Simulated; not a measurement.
**TbI3: from a guess to a relaxed structure**

The task: take a trial cell of TbI3 to zero force and stress.

Program: an electronic-structure code. Level of theory: DFT PBE, scalar-relativistic, plane waves, PAW; 4f electrons in the core of a trivalent norm-conserving potential. These are calculated values, not measurements.

1 further run of the same task is left out (it didn't finish).

## 1. The starting structure

It takes space group Fm-3m (No. 225, cubic). Conventional cell: a = 9.196 Å, b = 9.196 Å, c = 9.196 Å, α = 90.00°, β = 90.00°, γ = 90.00°. Around Tb (site symmetry m-3m) lie 8 I at 3.98 Å. I (site symmetry -43m) has 4 Tb at 3.98 Å and 4 I at 3.98 Å in its first shell of neighbours. I (site symmetry m-3m) has 8 I at 3.98 Å in its first shell of neighbours.

As a file:

```
Tb I
1.0
     0.00000    4.59783    4.59783
     4.59783    0.00000    4.59783
     4.59783    4.59783    0.00000
Tb I
1 3
Cartesian
  0.0000 0.0000 0.0000
  2.2989 2.2989 2.2989
  6.8967 6.8967 6.8967
  4.5978 4.5978 4.5978
```

Recipe of the guess: random cell by space group and Wyckoff sites (Fm-3m, No. 225). Lengths come from tabulated atomic sizes and are only a guess.

## 2. Probe: one point on a coarse mesh

Input file input.yaml:

```yaml
crystal:
  lattice:
    - [0.0, 4.59783039, 4.59783039]
    - [4.59783039, 0.0, 4.59783039]
    - [4.59783039, 4.59783039, 0.0]
  atoms:
    - { symbol: Tb, position: [0.0, 0.0, 0.0] }
    - { symbol: I, position: [0.25, 0.25, 0.25] }
    - { symbol: I, position: [0.75, 0.75, 0.75] }
    - { symbol: I, position: [0.5, 0.5, 0.5] }
basis:
  ecutwfc: 690
kpoints:
  mp_grid: { grid: [4, 4, 4] }
hamiltonian:
  xc: pbe
  pseudopotentials:
    kind: paw
    paw: { Tb: "pseudopotentials/pbe/nc/lanthanide_3plus/Tb.nc.paw" }
scf:
  occupations: { method: gaussian, width: 0.1 }
  lower_state_search: "off"
output:
  forces: true
  stress: true
  eigenvalues: true
```

The run is started by

```console
$ dft run input.yaml --threads 1 --pin off --max-ram 2560MiB --backend cpu --events-out ev --progress --plain --runs-dir out
```

Output, cut to the lines that bear on the results:

```text
[...]
SCF converged after 10 iterations
Free energy (F): -23700.261049 eV
[...]
E sigma→0 (E₀):  -23700.261033 eV
Entropy (-TS):   -0.000032 eV (-0.008 meV/atom)
Fermi energy:    4.641332 eV
[...]
--- Forces (eV/Å), atoms counted from 1 ---
  atom   1  Tb    -0.00000000    -0.00000000    -0.00000000
  atom   2  I     -0.00000000    -0.00000000    -0.00000000
  atom   3  I     -0.00000000    -0.00000000     0.00000000
  atom   4  I      0.00000000    -0.00000000     0.00000000
[...]
--- Stress (GPa, compression-positive) ---
       -6.203654       0.000000       0.000000
       -0.000000      -6.203654       0.000000
       -0.000000      -0.000000      -6.203654
  P = ⅓ Tr σ = -6.2037 GPa (-62.037 kbar)
--- Band table (eV; the first three rows and the last of 8) ---
[...]
```

Run time: 9 s. Hardware: 1 thread of Arm Neoverse V1, shared host; peak memory 0.53 GiB.

Read-out: pressure -6.2 GPa, largest force 0.00 eV/Å, gap on this mesh 0.44 eV. A cheap, loose relaxation comes first.

## 3. Rough relaxation on the coarse mesh

Changes to input.yaml since step 2:

```diff
@@ -26 +26,6 @@
   eigenvalues: true
+relax:
+  adjacent_minimum: "off"
+  f_tol: 0.04
+  max_steps: 70
+  cell: { stress_tol: 0.4 }
```

The run is started by

```console
$ dft run input.yaml --threads 1 --pin off --max-ram 2560MiB --backend cpu --events-out ev --progress --plain --runs-dir out
```

Output:

```text
Warning: RAYON_NUM_THREADS=1 ignored (pool sized by the plan → 1); use --threads N
Tb: read from a norm-conserving record beside PAW files; such a site has no one-centre terms, and under a hybrid no exact exchange with its core (scaled_semilocal), whatever hamiltonian.pseudopotentials.frozen_core_exchange says
Engine: dft, aarch64-unknown-linux-gnu
Pseudopotentials: kind: paw
Pseudopotential: Tb, nc, valence charge 11, recommended cutoff 680.284656 eV (normal), <dir>
Pseudopotential: I, paw, valence charge 17, recommended cutoff 420 eV (normal), I.paw
Functional definition: PBE
  parameter kappa = 0.804
  parameter beta = 0.06672455060314922
  exchange = pbe_x(kappa = kappa, mu = beta*pi^2/3)
  correlation = pbe_c(beta = beta)
Crystal: 4 atoms, lattice volume = 194.397 Å³
Basis set: ecut = 690 eV, 7943 PW (Γ), exchange–correlation on 120×120×120 points (8 copies of the dense FFT grid, shifted against one another)
Bands: 38, of which v1, the nominal top of the filled ones, is band 31 counted from 1 (30 counted from 0)
Symmetry: 48 space group operations
Space group: Fm-3m (ITA 225), of the structure as read, at distance tolerance 5.8e-5 Å
k-points: 8 of 64
Non-local potential: Tb, projectors of the file, l = 0: 2, l = 1: 2, l = 2: 2, l = 3: 1
Non-local potential: I, projectors of the file, l = 0: 2, l = 1: 2, l = 2: 2, l = 3: 2
PAW form: soft (Blöchl's): semilocal exchange-correlation on the pseudo side does not see the compensation charge
PAW one-centre angular grid: I, 590 points (default); XC on 64 Gauss nodes
Initial density: superposition of atomic densities (chi_scale 0.1, normalization cell)
Initial wavefunctions: pseudopotential atomic-orbital guess
Functional: x = pbe(κ = 0.804, μ = 0.2195149727645171), c = pbe(β = 0.06672455060314922)
SCF iter   1: F=—  HF=-23702.517017 eV  |F-HF|=—  |Δ(HF+E_count)|=         —  Δρ=2.56e-2  dr2=6.86e0  ethr=3.10e-3  ⟨swp⟩=7.6  Hψ=1229  notcnv=0
preconditioner: auto → Resta (q_TF=auto, 2.255 Å⁻¹)  ε∞=3.8  [insulator: Δε(μ)=2.083 eV  Ē_g=7.749 eV  σ=0.100 eV  W_gap=1.00  n_scr=26 (ndim 8)  ℏωp=13.0 eV  f_vac=0.000  D(μ)=0.00/eV (n_scr^D=0)  ε∞_Penn≈3.8]
SCF iter   2: F=—  HF=-23700.653315 eV  |F-HF|=—  |Δ(HF+E_count)|=    1.86e0  Δρ=1.32e-2  dr2=1.70e0  ethr=3.10e-3  ⟨swp⟩=4.1  Hψ=559  notcnv=0  defer=8
SCF iter   3: F=—  HF=-23700.362114 eV  |F-HF|=—  |Δ(HF+E_count)|=   2.91e-1  Δρ=1.09e-2  dr2=8.88e-1  ethr=2.75e-3  ⟨swp⟩=3.9  Hψ=475  notcnv=0  defer=8
SCF iter   4: F=—  HF=-23700.281545 eV  |F-HF|=—  |Δ(HF+E_count)|=   8.06e-2  Δρ=3.40e-3  dr2=1.12e-1  ethr=1.43e-3  ⟨swp⟩=3.2  Hψ=538  notcnv=0  defer=6
SCF iter   5: F=—  HF=-23700.268481 eV  |F-HF|=—  |Δ(HF+E_count)|=   1.31e-2  Δρ=2.03e-3  dr2=3.99e-2  ethr=1.80e-4  ⟨swp⟩=1.6  Hψ=325  notcnv=0  defer=6
SCF iter   6: F=—  HF=-23700.263281 eV  |F-HF|=—  |Δ(HF+E_count)|=   5.20e-3  Δρ=1.11e-3  dr2=1.32e-2  ethr=6.44e-5  ⟨swp⟩=1.4  Hψ=304  notcnv=0  defer=6
SCF iter   7: F=—  HF=-23700.260965 eV  |F-HF|=—  |Δ(HF+E_count)|=   2.32e-3  Δρ=1.13e-4  dr2=9.67e-5  ethr=2.13e-5  ⟨swp⟩=2.0  Hψ=342  notcnv=0  defer=6
SCF iter   8: F=—  HF=-23700.261050 eV  |F-HF|=—  |Δ(HF+E_count)|=   8.51e-5  Δρ=3.39e-5  dr2=3.18e-6  ethr=1.56e-7  ⟨swp⟩=2.6  Hψ=457  notcnv=0  defer=6
SCF iter   9: F=—  HF=-23700.261050 eV  |F-HF|=—  |Δ(HF+E_count)|=   6.64e-7  Δρ=3.17e-5  dr2=8.59e-6  ethr=5.13e-9  ⟨swp⟩=2.8  Hψ=582  notcnv=0  defer=6
SCF iter  10: F=-23700.261049 eV  HF=-23700.261049 eV  |F-HF|=4.76e-8  |Δ(HF+E_count)|=   1.36e-6  Δρ=3.93e-6  dr2=5.86e-8  ethr=1.61e-10  ⟨swp⟩=12.2  Hψ=1760  notcnv=0
SCF 1 converged in 10 iterations: F = -23700.261049 eV  dr2 = 5.86e-8
relax step   1: F+E_penalty+E_count = -23700.26104894 eV  Δ(F+E_penalty+E_count) = +0.000e0 eV  max|allowed force component| = 3.759e-18 eV/Å  Δτ_max = 0.0000 Å  P = -6.204 GPa  Ω = 194.397 Å³  (10 SCF iters, dr2 threshold 1.00e-7 eV, accepted)
Crystal: 4 atoms, lattice volume = 167.330 Å³
Basis set: ecut = 690 eV, 6855 PW (Γ), exchange–correlation on 120×120×120 points (8 copies of the dense FFT grid, shifted against one another)
Initial density: handed on by an earlier stage of this run
Initial wavefunctions: those handed on with the density
iter 1 solved again at ethr=9.83e-5 eV; its pass at ethr=3.10e-3 eV (dr2=6.09e-2 eV) is discarded
SCF iter   1: F=—  HF=-23701.285657 eV  |F-HF|=—  |Δ(HF+E_count)|=         —  Δρ=3.21e-3  dr2=5.82e-2  ethr=9.83e-5  ⟨swp⟩=1.6  Hψ=1706  notcnv=0
preconditioner: auto → Resta (q_TF=auto, 2.312 Å⁻¹)  ε∞=5.8  [insulator: Δε(μ)=0.764 eV  Ē_g=6.386 eV  σ=0.100 eV  W_gap=1.00  n_scr=26 (ndim 8)  ℏωp=14.1 eV  f_vac=0.000  D(μ)=0.00/eV (n_scr^D=0)  ε∞_Penn≈5.8]
SCF iter   2: F=—  HF=-23701.276204 eV  |F-HF|=—  |Δ(HF+E_count)|=   9.45e-3  Δρ=1.17e-3  dr2=3.51e-3  ethr=9.39e-5  ⟨swp⟩=1.4  Hψ=308  notcnv=0
SCF iter   3: F=—  HF=-23701.276445 eV  |F-HF|=—  |Δ(HF+E_count)|=   2.42e-4  Δρ=5.78e-4  dr2=6.74e-4  ethr=5.65e-6  ⟨swp⟩=2.0  Hψ=390  notcnv=0
SCF iter   4: F=—  HF=-23701.276654 eV  |F-HF|=—  |Δ(HF+E_count)|=   2.08e-4  Δρ=1.15e-4  dr2=3.05e-5  ethr=1.09e-6  ⟨swp⟩=2.0  Hψ=402  notcnv=0
SCF iter   5: F=—  HF=-23701.276788 eV  |F-HF|=—  |Δ(HF+E_count)|=   1.35e-4  Δρ=3.31e-5  dr2=1.37e-6  ethr=4.92e-8  ⟨swp⟩=3.8  Hψ=617  notcnv=0
SCF iter   6: F=-23701.276791 eV  HF=-23701.276791 eV  |F-HF|=1.41e-7  |Δ(HF+E_count)|=   2.44e-6  Δρ=1.00e-5  dr2=1.80e-7  ethr=6.45e-10  ⟨swp⟩=8.5  Hψ=1524  notcnv=0
SCF 2 converged in 6 iterations: F = -23701.276791 eV  dr2 = 1.80e-7
relax step   2: F+E_penalty+E_count = -23701.27679081 eV  Δ(F+E_penalty+E_count) = -1.016e0 eV  max|allowed force component| = 1.793e-17 eV/Å  Δτ_max = 0.0000 Å  P = -5.590 GPa  Ω = 167.330 Å³  energy of the carried Pulay correction = +2.563e-4 eV  (6 SCF iters, dr2 threshold 4.00e-7 eV, accepted)
Crystal: 4 atoms, lattice volume = 142.899 Å³
Basis set: ecut = 690 eV, 5961 PW (Γ), exchange–correlation on 120×120×120 points (8 copies of the dense FFT grid, shifted against one another)
iter 1 solved again at ethr=2.40e-4 eV; its pass at ethr=3.10e-3 eV (dr2=1.49e-1 eV) is discarded
SCF iter   1: F=—  HF=-23702.002794 eV  |F-HF|=—  |Δ(HF+E_count)|=         —  Δρ=5.13e-3  dr2=1.44e-1  ethr=2.40e-4  ⟨swp⟩=1.1  Hψ=1680  notcnv=0
preconditioner: auto → Resta (q_TF=auto, 2.374 Å⁻¹)  ε∞=5.6  [insulator: Δε(μ)=0.800 eV  Ē_g=7.130 eV  σ=0.100 eV  W_gap=1.00  n_scr=26 (ndim 8)  ℏωp=15.2 eV  f_vac=0.000  D(μ)=0.00/eV (n_scr^D=0)  ε∞_Penn≈5.6]
SCF iter   2: F=—  HF=-23701.974830 eV  |F-HF|=—  |Δ(HF+E_count)|=   2.80e-2  Δρ=1.75e-3  dr2=1.09e-2  ethr=2.32e-4  ⟨swp⟩=3.0  Hψ=398  notcnv=0
SCF iter   3: F=—  HF=-23701.973235 eV  |F-HF|=—  |Δ(HF+E_count)|=   1.59e-3  Δρ=7.88e-4  dr2=1.27e-3  ethr=1.76e-5  ⟨swp⟩=2.1  Hψ=366  notcnv=0
SCF iter   4: F=—  HF=-23701.973254 eV  |F-HF|=—  |Δ(HF+E_count)|=   1.85e-5  Δρ=1.34e-4  dr2=2.52e-5  ethr=2.05e-6  ⟨swp⟩=2.0  Hψ=410  notcnv=0
SCF iter   5: F=—  HF=-23701.973372 eV  |F-HF|=—  |Δ(HF+E_count)|=   1.18e-4  Δρ=3.74e-5  dr2=1.35e-6  ethr=4.06e-8  ⟨swp⟩=3.2  Hψ=515  notcnv=0
SCF iter   6: F=-23701.973375 eV  HF=-23701.973375 eV  |F-HF|=9.16e-9  |Δ(HF+E_count)|=   2.81e-6  Δρ=8.85e-6  dr2=1.27e-7  ethr=6.45e-10  ⟨swp⟩=8.9  Hψ=1523  notcnv=0
SCF 3 converged in 6 iterations: F = -23701.973375 eV  dr2 = 1.27e-7
relax step   3: F+E_penalty+E_count = -23701.97337452 eV  Δ(F+E_penalty+E_count) = -6.966e-1 eV  max|allowed force component| = 6.361e-18 eV/Å  Δτ_max = 0.0000 Å  P = -3.058 GPa  Ω = 142.899 Å³  energy of the carried Pulay correction = +5.231e-4 eV  (6 SCF iters, dr2 threshold 4.00e-7 eV, accepted)
Crystal: 4 atoms, lattice volume = 121.598 Å³
Basis set: ecut = 690 eV, 5029 PW (Γ), exchange–correlation on 120×120×120 points (8 copies of the dense FFT grid, shifted against one another)
iter 1 solved again at ethr=3.86e-4 eV; its pass at ethr=3.10e-3 eV (dr2=2.39e-1 eV) is discarded
SCF iter   1: F=—  HF=-23702.091261 eV  |F-HF|=—  |Δ(HF+E_count)|=         —  Δρ=7.16e-3  dr2=2.36e-1  ethr=3.86e-4  ⟨swp⟩=1.5  Hψ=1715  notcnv=0
preconditioner: auto → Resta (q_TF=auto, 2.439 Å⁻¹)  ε∞=5.3  [insulator: Δε(μ)=0.550 eV  Ē_g=7.972 eV  σ=0.100 eV  W_gap=1.00  n_scr=26 (ndim 8)  ℏωp=16.5 eV  f_vac=0.000  D(μ)=0.00/eV (n_scr^D=0)  ε∞_Penn≈5.3]
SCF iter   2: F=—  HF=-23702.040603 eV  |F-HF|=—  |Δ(HF+E_count)|=   5.07e-2  Δρ=2.58e-3  dr2=2.41e-2  ethr=3.80e-4  ⟨swp⟩=3.0  Hψ=411  notcnv=0
SCF iter   3: F=—  HF=-23702.035843 eV  |F-HF|=—  |Δ(HF+E_count)|=   4.76e-3  Δρ=1.01e-3  dr2=1.71e-3  ethr=3.89e-5  ⟨swp⟩=2.2  Hψ=369  notcnv=0
SCF iter   4: F=—  HF=-23702.035725 eV  |F-HF|=—  |Δ(HF+E_count)|=   1.19e-4  Δρ=1.56e-4  dr2=2.82e-5  ethr=2.76e-6  ⟨swp⟩=2.5  Hψ=425  notcnv=0
SCF iter   5: F=—  HF=-23702.035828 eV  |F-HF|=—  |Δ(HF+E_count)|=   1.04e-4  Δρ=3.94e-5  dr2=1.09e-6  ethr=4.55e-8  ⟨swp⟩=3.0  Hψ=539  notcnv=0
SCF iter   6: F=-23702.035831 eV  HF=-23702.035831 eV  |F-HF|=1.54e-8  |Δ(HF+E_count)|=   2.29e-6  Δρ=9.15e-6  dr2=1.03e-7  ethr=6.45e-10  ⟨swp⟩=8.6  Hψ=1592  notcnv=0
SCF 4 converged in 6 iterations: F = -23702.035831 eV  dr2 = 1.03e-7
relax step   4: F+E_penalty+E_count = -23702.03583053 eV  Δ(F+E_penalty+E_count) = -6.246e-2 eV  max|allowed force component| = 1.099e-17 eV/Å  Δτ_max = 0.0000 Å  P = +3.053 GPa  Ω = 121.598 Å³  energy of the carried Pulay correction = +7.894e-4 eV  (6 SCF iters, dr2 threshold 4.00e-7 eV, accepted)
Crystal: 4 atoms, lattice volume = 129.493 Å³
Basis set: ecut = 690 eV, 5209 PW (Γ), exchange–correlation on 120×120×120 points (8 copies of the dense FFT grid, shifted against one another)
iter 1 solved again at ethr=7.21e-5 eV; its pass at ethr=3.10e-3 eV (dr2=4.47e-2 eV) is discarded
SCF iter   1: F=—  HF=-23702.120735 eV  |F-HF|=—  |Δ(HF+E_count)|=         —  Δρ=2.95e-3  dr2=4.44e-2  ethr=7.21e-5  ⟨swp⟩=2.0  Hψ=1583  notcnv=0
preconditioner: auto → Resta (q_TF=auto, 2.413 Å⁻¹)  ε∞=5.0  [insulator: Δε(μ)=1.075 eV  Ē_g=7.947 eV  σ=0.100 eV  W_gap=1.00  n_scr=26 (ndim 8)  ℏωp=16.0 eV  f_vac=0.000  D(μ)=0.00/eV (n_scr^D=0)  ε∞_Penn≈5.0]
SCF iter   2: F=—  HF=-23702.110690 eV  |F-HF|=—  |Δ(HF+E_count)|=   1.00e-2  Δρ=1.16e-3  dr2=6.07e-3  ethr=7.16e-5  ⟨swp⟩=1.4  Hψ=308  notcnv=0
SCF iter   3: F=—  HF=-23702.109529 eV  |F-HF|=—  |Δ(HF+E_count)|=   1.16e-3  Δρ=4.48e-4  dr2=3.41e-4  ethr=9.78e-6  ⟨swp⟩=2.4  Hψ=387  notcnv=0
SCF iter   4: F=—  HF=-23702.109614 eV  |F-HF|=—  |Δ(HF+E_count)|=   8.52e-5  Δρ=1.14e-4  dr2=5.34e-5  ethr=5.49e-7  ⟨swp⟩=2.6  Hψ=412  notcnv=0
SCF iter   5: F=-23702.109607 eV  HF=-23702.109607 eV  |F-HF|=4.93e-7  |Δ(HF+E_count)|=   7.49e-6  Δρ=2.02e-5  dr2=3.11e-7  ethr=6.45e-10  ⟨swp⟩=8.6  Hψ=1773  notcnv=0
SCF 5 converged in 5 iterations: F = -23702.109607 eV  dr2 = 3.11e-7
relax step   5: F+E_penalty+E_count = -23702.10960728 eV  Δ(F+E_penalty+E_count) = -7.378e-2 eV  max|allowed force component| = 1.619e-17 eV/Å  Δτ_max = 0.0000 Å  P = +0.113 GPa  Ω = 129.493 Å³  energy of the carried Pulay correction = +6.866e-4 eV  (5 SCF iters, dr2 threshold 4.00e-7 eV, accepted)
Basis set: ecut = 690 eV, 5209 PW (Γ), exchange–correlation on 100×100×100 points (8 copies of the dense FFT grid, shifted against one another)
Initial wavefunctions: pseudopotential atomic-orbital guess (no wavefunctions were taken with the density)
iter 1 solved again at ethr=2.30e-7 eV; its pass at ethr=3.10e-3 eV (dr2=1.43e-4 eV) is discarded
SCF iter   1: F=—  HF=-23702.109246 eV  |F-HF|=—  |Δ(HF+E_count)|=         —  Δρ=6.51e-5  dr2=5.74e-7  ethr=2.30e-7  ⟨swp⟩=4.2  Hψ=2156  notcnv=0
preconditioner: auto → Resta (q_TF=auto, 2.413 Å⁻¹)  ε∞=5.2  [insulator: Δε(μ)=0.939 eV  Ē_g=7.841 eV  σ=0.100 eV  W_gap=1.00  n_scr=26 (ndim 8)  ℏωp=16.0 eV  f_vac=0.000  D(μ)=0.00/eV (n_scr^D=0)  ε∞_Penn≈5.2]
SCF iter   2: F=—  HF=-23702.109196 eV  |F-HF|=—  |Δ(HF+E_count)|=   5.06e-5  Δρ=3.43e-5  dr2=1.96e-7  ethr=9.25e-10  ⟨swp⟩=3.6  Hψ=612  notcnv=0
SCF iter   3: F=—  HF=-23702.109197 eV  |F-HF|=—  |Δ(HF+E_count)|=   1.05e-6  Δρ=2.52e-6  dr2=6.00e-9  ethr=3.16e-10  ⟨swp⟩=2.4  Hψ=556  notcnv=0
SCF iter   4: F=-23702.109197 eV  HF=-23702.109197 eV  |F-HF|=3.42e-10  |Δ(HF+E_count)|=   6.18e-9  Δρ=7.87e-7  dr2=5.38e-10  ethr=4.13e-12  ⟨swp⟩=8.2  Hψ=1325  notcnv=0
SCF 6 converged in 4 iterations: F = -23702.109197 eV  dr2 = 5.38e-10
relax step   6: F+E_penalty+E_count = -23702.10919679 eV  Δ(F+E_penalty+E_count) = +4.105e-4 eV  max|allowed force component| = 9.541e-18 eV/Å  Δτ_max = 0.0000 Å  P = +0.112 GPa  Ω = 129.493 Å³  stress off target by 1.12e-1 GPa  SCF on the basis re-selected at this cell (its energy is not comparable with the rows above)  (4 SCF iters)
basis re-selected at this cell: Δ(F+E_penalty+E_count) = +4.105e-4 eV, ΔP = -0.001 GPa vs the last step (what re-selecting the basis moved, of the pressure what is left beyond the Pulay correction that the steps carried, after the strain that the cell walked since its last selection, with what the two solves' SCF thresholds leave and, on support functions, any second-order correction that the steps lacked; it is no measure of the basis error at this ecutwfc). The dense FFT grid was sized anew with the basis: this SCF ran on 50×50×50 points, the steps before it on 60×60×60, so part of this shift can come from that change (see relax.cell in the input reference). This SCF's stress stands 1.12e-1 GPa from its target on what of the cell is left free (relax.cell.stress_tol is 4.00e-1 GPa) and its largest allowed force component is 9.54e-18 eV/Å (relax.f_tol is 4.00e-2 eV/Å): within both
SCF converged after 4 iterations
Free energy (F): -23702.109197 eV
Harris-Foulkes:  -23702.109197 eV  (|F-HF|=3.42e-10)
Internal energy: -23702.109197 eV  (E = F + TS)
E sigma→0 (E₀):  -23702.109197 eV
Fermi energy:    9.840826 eV
--- Per-component energies (eV) ---
  E_band       = -1115.276818
  E_kinetic    = 843.210252
  E_local      = -5750.969763  (includes V_loc(G=0)·N_el)
  E_nonlocal   = -241.988749
  E_hartree    = 2932.228111
  E_xc         = -677.368223
  E_vxc        = -583.068865  (∫ρ·V_xc dr)
  E_paw        = -14447.268256  (= ΣΔE_a)
  E_vpaw       = -1246.915876  (= ΣTr[D̂ρ^β])
  E_aug_tail   = -0.000057  (compensation charges beyond the density's cutoff)
  E_ewald      = -6359.952511
  E_smearing   = -0.000000  (= −TS)
  E_closure    = -0.000000  (closes the sum)
  Σ components = -23702.109197   (vs F -23702.109197, Δ=0.00e0)
--- Forces (eV/Å), atoms counted from 1 ---
  atom   1  Tb    -0.00000000     0.00000000     0.00000000
  atom   2  I      0.00000000    -0.00000000    -0.00000000
  atom   3  I     -0.00000000     0.00000000     0.00000000
  atom   4  I      0.00000000    -0.00000000     0.00000000
  max |Σ_I F_I| component: 4.63e-18 eV/Å
--- Stress (GPa, compression-positive) ---
        0.112007       0.000000       0.000000
        0.000000       0.112007       0.000000
        0.000000       0.000000       0.112007
  P = ⅓ Tr σ = 0.1120 GPa (1.120 kbar)
--- Band table (eV; the first three rows and the last of 8) ---
  k-point 0: bands = ["-38.1669", "-35.5652", "-35.5652", "-35.5632", "-35.5632", "-35.5632", "-35.5631", "-35.5631", "-35.5626", "-35.5626", "-35.5626", "-34.6843", "-34.6843", "-34.6843", "-34.6821", "-34.6821", "-14.6987", "-14.6987", "-14.6987", "-4.2460", "-2.7261", "-1.5963", "5.5339", "5.5339", "5.5339", "6.3788", "6.3788", "6.3788", "8.5245", "8.5245", "8.5245", "10.3045", "10.3045", "11.2886", "12.7756", "12.7756", "12.7756", "15.9193"]
  k-point 1: bands = ["-38.1669", "-35.5649", "-35.5649", "-35.5634", "-35.5634", "-35.5631", "-35.5631", "-35.5631", "-35.5627", "-35.5627", "-35.5627", "-34.6843", "-34.6843", "-34.6843", "-34.6821", "-34.6821", "-14.7020", "-14.6991", "-14.6991", "-3.9899", "-2.8845", "-1.8396", "5.3640", "5.3977", "5.3977", "6.4331", "6.4331", "6.9918", "8.2905", "8.4964", "8.4964", "11.0267", "11.0267", "12.0308", "12.6745", "12.6824", "12.6824", "14.9642"]
  k-point 2: bands = ["-38.1669", "-35.5641", "-35.5641", "-35.5641", "-35.5641", "-35.5629", "-35.5629", "-35.5629", "-35.5629", "-35.5629", "-35.5628", "-34.6843", "-34.6843", "-34.6843", "-34.6821", "-34.6821", "-14.7052", "-14.6995", "-14.6995", "-3.4855", "-3.2732", "-2.0941", "5.2641", "5.2641", "5.2744", "6.5105", "6.5105", "7.0801", "8.5037", "8.5037", "9.1311", "11.4230", "11.8086", "11.8086", "12.6745", "12.6745", "12.8419", "14.1927"]
  k-point 7: bands = ["-38.1669", "-35.5647", "-35.5647", "-35.5636", "-35.5636", "-35.5630", "-35.5629", "-35.5629", "-35.5629", "-35.5627", "-35.5627", "-34.6843", "-34.6843", "-34.6843", "-34.6821", "-34.6821", "-14.7031", "-14.7031", "-14.7006", "-3.2027", "-3.2027", "-2.5293", "4.2155", "5.6381", "5.6381", "6.0220", "7.5867", "7.9810", "8.5252", "8.8325", "8.8325", "11.1238", "11.5821", "11.7803", "11.7803", "11.9880", "12.7179", "14.9421"]
--- Relaxed structure (5 steps of the walk, 5 accepted, 1 SCFs on fresh bases) ---
  F+E_penalty+E_count = -23702.10919679 eV   max|allowed force component| = 9.541e-18 eV/Å   (the final SCF, on the basis selected at the relaxed cell)
  cell:  # Å, volume = 129.4929 Å³
    - [2.03815081709124e-34, 4.015490851532012, 4.015490851532012]
    - [4.015490851532012, -2.3183944753607936e-33, 4.015490851532012]
    - [4.015490851532012, 4.015490851532012, -1.095504987072552e-33]
  atoms:
    - { symbol: Tb, position: [9.64029555095138e-34, -7.896334134747616e-34, -3.435188111710354e-34] }
    - { symbol: I, position: [0.25, 0.25, 0.25] }
    - { symbol: I, position: [0.75, 0.75, 0.75] }
    - { symbol: I, position: [0.5, 0.5, 0.5] }
```

It took 45 s on 1 thread of Arm Neoverse V1, shared host; peak memory 0.53 GiB.

The steps of the relaxation:

```
step  E - E(step 1) (eV/cell)  largest force component (eV/Å)  pressure (GPa)  volume (Å³)
   1                   0.0000                          0.0000           -6.20       194.40
   2                  -1.0157                          0.0000           -5.59       167.33
   3                  -1.7123                          0.0000           -3.06       142.90
   4                  -1.7748                          0.0000            3.05       121.60
   5                  -1.8486                          0.0000            0.11       129.49
   6                  -1.8481                          0.0000            0.11       129.49
```

Step 1 is the start. Step 6 repeats the geometry before it on a plane-wave basis chosen anew for that cell, so its energy need not be comparable with the rows above.

Lengths and angles in the start's conventional setting:

|  | before | after | change |
| --- | --- | --- | --- |
| a (Å) | 9.196 | 8.031 | -12.7 % |
| b (Å) | 9.196 | 8.031 | -12.7 % |
| c (Å) | 9.196 | 8.031 | -12.7 % |
| volume (Å³/atom) | 48.60 | 32.37 | -33.4 % |
| shortest distance (Å) | 3.982 | 3.478 | -12.7 % |
| space group (0.01 Å) | Fm-3m | Fm-3m | same |

The run keeps the 48 symmetry operations of the start, so it could not have lowered the symmetry.

(Part 1 of 2 ends here.)
